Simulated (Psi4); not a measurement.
# GeH3Cl (chlorogermane): B3LYP/def2-TZVP

What is the vertical ionisation energy of GeH3Cl (chlorogermane) at B3LYP/def2-TZVP? 

The results are computed with Psi4 1.11.

## Step 1: Starting point

GeH3Cl: 5 atoms, total charge 0, spin state singlet. As SMILES, `[Cl][GeH3]`. Geometry: relaxed at PBE0-D4/def2-TZVP.

Bond lengths: Cl1–Ge2 2.155 Å, Ge2–H3 1.532 Å, Ge2–H4 1.532 Å, Ge2–H5 1.532 Å. Angles: Cl1–Ge2–H3 107.1°, Cl1–Ge2–H4 107.1°, Cl1–Ge2–H5 107.1°, H3–Ge2–H4 111.7°, H3–Ge2–H5 111.7°, H4–Ge2–H5 111.7°.

## Step 2: Energy and gradient at B3LYP/def2-TZVP

Input file input.in:

```
memory 1600 MB

molecule system {
  0 1
  Cl
  Ge 1 r2
  H 2 r3 1 a3
  H 2 r4 3 a4 1 d4
  H 2 r5 4 a5 3 d5

  r2 = 2.155134
  r3 = 1.531843
  a3 = 107.11447
  r4 = 1.531812
  a4 = 111.72742
  d4 = 117.00925
  r5 = 1.53187
  a5 = 111.72076
  d5 = -125.98986
  symmetry c1
}

set basis def2-TZVP
set reference rks
set puream true
set e_convergence 1e-09
set d_convergence 1e-08
set scf_type pk
set dft_radial_points 99
set dft_spherical_points 590

gradient("b3lyp")
print_variables()
```

On the command line:

```
$ psi4 -i input.in -o input.out -n 1
```

input.out:

```text
[...]
  Running in c1 symmetry.
[...]
  Nuclear repulsion =  176.393821016206658
[...]
  Multiplicity = 1
[...]
  Nalpha       = 26
  Nbeta        = 26
[...]
    Number of basis functions: 103
[...]
   @RKS iter   1: -2537.42336255988130   -1.53276e+00   3.06153e-02 ADIIS/DIIS
[...]
   @RKS iter  11: -2539.11563296904069    0.00000e+00   3.89766e-09 DIIS
[...]
    Orbital Energies [Eh]
    ---------------------
    Doubly Occupied:
       1A   -398.772174     2A   -101.509670     3A    -49.814038
       4A    -44.335636     5A    -44.334179     6A    -44.334179
       7A     -9.442927     8A     -7.202557     9A     -7.196625
      10A     -7.196625    11A     -6.249548    12A     -4.423927
      13A     -4.419412    14A     -4.419411    15A     -1.247437
      16A     -1.244518    17A     -1.244518    18A     -1.240835
      19A     -1.240835    20A     -0.814695    21A     -0.572039
      22A     -0.382638    23A     -0.382628    24A     -0.380505
      25A     -0.312783    26A     -0.312779
[...]
  @RKS Final Energy: -2539.11563296904069
   => Energetics <=
    Nuclear Repulsion Energy =            176.3938210162066582
    One-Electron Energy =               -3883.4463693074981165
    Two-Electron Energy =                1255.2320582705333436
    DFT Exchange-Correlation Energy =     -87.2951429482828729
    Empirical Dispersion Energy =           0.0000000000000000
    VV10 Nonlocal Energy =                  0.0000000000000000
    Total Energy =                      -2539.1156329690406892
[...]
 Multipole Moments:
 ------------------------------------------------------------------------------------
     Multipole            Electronic (a.u.)      Nuclear  (a.u.)        Total (a.u.)
 ------------------------------------------------------------------------------------
 L = 1.  Multiply by 2.5417464519 to convert [e a0] to [Debye]
 Dipole X            :         -0.0002182            0.0001564           -0.0000618
 Dipole Y            :         -0.0001926            0.0001441           -0.0000485
 Dipole Z            :          2.4649523           -1.7035761            0.7613762
 Magnitude           :                                                    0.7613762
[...]
  -Total Gradient:
     Atom            X                  Y                   Z
    ------   -----------------  -----------------  -----------------
       1        0.000001864807     0.000002284883     0.006564150090
       2       -0.000020402756    -0.000005853250    -0.005222246160
       3        0.000001773947     0.000545800537    -0.000446324270
       4        0.000483384970    -0.000274847292    -0.000450295833
       5       -0.000466727620    -0.000267344000    -0.000446678428
[...]
```

Run time: 16 s. Hardware: 1 thread of Intel Xeon Gold 6455B (Sapphire Rapids), shared host; peak memory 0.7 GiB.

## Step 3: The doublet cation, same level

Input file job.py:

```python
import psi4

psi4.set_memory(1600000000)
psi4.set_num_threads(1)
psi4.set_output_file('clgeh3.out', False)

m = psi4.geometry("""
1 2
Cl
Ge 1 2.155134
H 2 1.531843 1 107.11447
H 2 1.531812 3 111.72742 1 117.00925
H 2 1.53187 4 111.72076 3 -125.98986
symmetry c1
no_reorient
no_com
""")

options = {'basis': 'def2-TZVP', 'reference': 'uks', 'puream': True, 'e_convergence': 1e-09, 'd_convergence': 1e-08, 'scf_type': 'pk', 'dft_radial_points': 99, 'dft_spherical_points': 590, 'maxiter': 200}
psi4.set_options(options)

result, w = psi4.gradient('b3lyp', return_wfn=True)
psi4.oeprop(w, 'LOWDIN_CHARGES', 'DIPOLE', 'QUADRUPOLE', title='B3LYP')
print('gradient / Eh bohr^-1')
print(result.np.round(6))
print(f'energy = {w.energy():.10f} Eh')
```

On the command line:

```
$ python job.py
```

clgeh3.out, shortened:

```text
[...]
  Running in c1 symmetry.
[...]
  Nuclear repulsion =  176.393821016206658
[...]
  Multiplicity = 2
[...]
  Nalpha       = 26
  Nbeta        = 25
[...]
    Number of basis functions: 103
[...]
   @UKS iter   1: -2536.98815345453340   -1.09755e+00   3.06419e-02 ADIIS/DIIS
[...]
   @UKS iter  28: -2538.70527336105215   -1.81899e-12   3.31586e-09 DIIS
[...]
   @S^2 Observed:                7.565460088E-01
[...]
  @UKS Final Energy: -2538.70527336105215
   => Energetics <=
    Nuclear Repulsion Energy =            176.3938210162066582
    One-Electron Energy =               -3869.5762457619780434
    Two-Electron Energy =                1241.5013579598819433
    DFT Exchange-Correlation Energy =     -87.0242065751625233
    Empirical Dispersion Energy =           0.0000000000000000
    VV10 Nonlocal Energy =                  0.0000000000000000
    Total Energy =                      -2538.7052733610516952
[...]
  -Total Gradient:
     Atom            X                  Y                   Z
    ------   -----------------  -----------------  -----------------
       1       -0.002767439392    -0.001607708975     0.012808714572
       2        0.022289192247     0.012954727320    -0.022407806057
       3       -0.006527633491     0.002801392928     0.003950290595
       4       -0.000806287807    -0.007092002539     0.003941686798
       5       -0.012187951044    -0.007056341868     0.001705924548
[...]
 Multipole Moments:
 ------------------------------------------------------------------------------------
     Multipole            Electronic (a.u.)      Nuclear  (a.u.)        Total (a.u.)
 ------------------------------------------------------------------------------------
 L = 1.  Multiply by 2.5417464519 to convert [e a0] to [Debye]
 Dipole X            :          0.1472890            0.0001564            0.1474454
 Dipole Y            :          0.0854740            0.0001441            0.0856181
 Dipole Z            :          1.8993992           -1.7035761            0.1958232
 Magnitude           :                                                    0.2596484
 L = 2.  Multiply by 1.3450342976 to convert [e a0^2] to [Debye ang]
 Quadrupole XX       :        -30.7887624           11.4807990          -19.3079634
 Quadrupole XY       :          0.7541448           -0.0000341            0.7541107
[...]
```

The script printed:

```text
gradient / Eh bohr^-1
[[-0.002767 -0.001608  0.012809]
 [ 0.022289  0.012955 -0.022408]
 [-0.006528  0.002801  0.00395 ]
 [-0.000806 -0.007092  0.003942]
 [-0.012188 -0.007056  0.001706]]
energy = -2538.7052733611 Eh
```

Wall time 36 s (1 thread of Intel Xeon Gold 6455B (Sapphire Rapids), shared host); peak memory 0.7 GiB.

## Step 4: What came out

At B3LYP/def2-TZVP:

| quantity | value |
| --- | --- |
| singlet GeH3Cl: total energy | -2539.11563 Eh |
| singlet GeH3Cl: dipole moment | 1.94 D |
| singlet GeH3Cl: HOMO energy | -8.51 eV |
| singlet GeH3Cl: LUMO energy | -0.56 eV |
| singlet GeH3Cl: HOMO–LUMO gap | 7.96 eV |
| singlet GeH3Cl: largest force on an atom | 0.338 eV/Å |
| doublet cation: total energy | -2538.70527 Eh |
| doublet cation: HOMO energy (highest over α and β) | -15.34 eV |
| doublet cation: LUMO energy (lowest over α and β) | -13.78 eV |
| doublet cation: ⟨S²⟩ | 0.757 |
| doublet cation: largest force on an atom | 1.756 eV/Å |
| vertical ionisation energy (to the doublet cation) | 11.166 eV |

The vertical ionisation energy comes to 11.17 eV (1077 kJ/mol). The largest force (singlet GeH3Cl) is 0.34 eV/Å: the shape isn't a stationary point for this species at this level. −ε(HOMO) before ionisation, 8.51 eV, is 2.66 eV below this ionisation energy.
